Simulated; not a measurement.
**AcP (antiNiAs): a single-point run**

Aim: a sound single-point run of AcP (antiNiAs). The structure is shown as the input types it.

Computed with an electronic-structure code (Kohn-Sham DFT, with the functional, basis and potentials that each input names (as first typed), unless a step's input says otherwise).

## (1) The starting structure

It takes space group P6_3/mmc (No. 194, hexagonal). The conventional cell has a = 4.327 Å, b = 4.327 Å, c = 7.555 Å, α = 90.00°, β = 90.00°, γ = 120.00°. Around Ac (site symmetry -6m2) lie 6 P at 3.13 Å. Around P (site symmetry -3m) lie 6 Ac at 3.13 Å.

Coordinates:

```
CELL_PARAMETERS angstrom
4.32702 0.00000 0.00000
-2.16351 3.74731 0.00000
0.00000 0.00000 7.55469
ATOMIC_POSITIONS crystal
Ac 0.33333 0.66667 0.25000
Ac 0.66667 0.33333 0.75000
P 0.00000 0.00000 0.00000
P 0.00000 0.00000 0.50000
```

## (2) Running it

input.yaml

```yaml
crystal:
  lattice:
    - [4.327024938206, 0.0, 0.0]
    - [-2.163512469103, 3.747313519295, 0.0]
    - [0.0, 0.0, 7.5546904759]
  atoms:
    - { symbol: Ac, position: [0.3333333333333, 0.6666666666667, 0.25] }
    - { symbol: Ac, position: [0.6666666666667, 0.3333333333333, 0.75] }
    - { symbol: P, position: [0.0, 0.0, 0.0] }
    - { symbol: P, position: [0.0, 0.0, 0.5] }
basis:
  ecutwfc: 600
  ecutrho_ratio: 5
kpoints:
  mp_grid: { grid: [10, 10, 6] }
hamiltonian:
  xc: pbe
  hubbard: { sites: [{ species: Ac, l: f, u_eff: 40.0 }] }
scf:
  occupations: { method: gaussian, width: 0.05 }
  max_iter: 60
output:
  forces: true
  stress: true
```

Command:

```
dft run input.yaml --threads 2 --pin off --max-ram 3072MiB --backend cpu --events-out ev --progress --plain --runs-dir out
```

What happens when this is run?

The program finished normally, with warnings (filled band counts differ across k points). Convergence says nothing about whether the input makes sense.

Look at the input: hamiltonian.hubbard.sites is [{species: Ac, l: f, u_eff: 40.0}]. The Hubbard parameter is far from any physical value.

Run again and compare: delete hamiltonian.hubbard.sites.

The run behind this (4 atoms in its input) needed 13 s on 2 threads of Arm Neoverse V1, with a peak memory of 1.1 GiB. The host was shared, so the time is rough. The program was a development build.
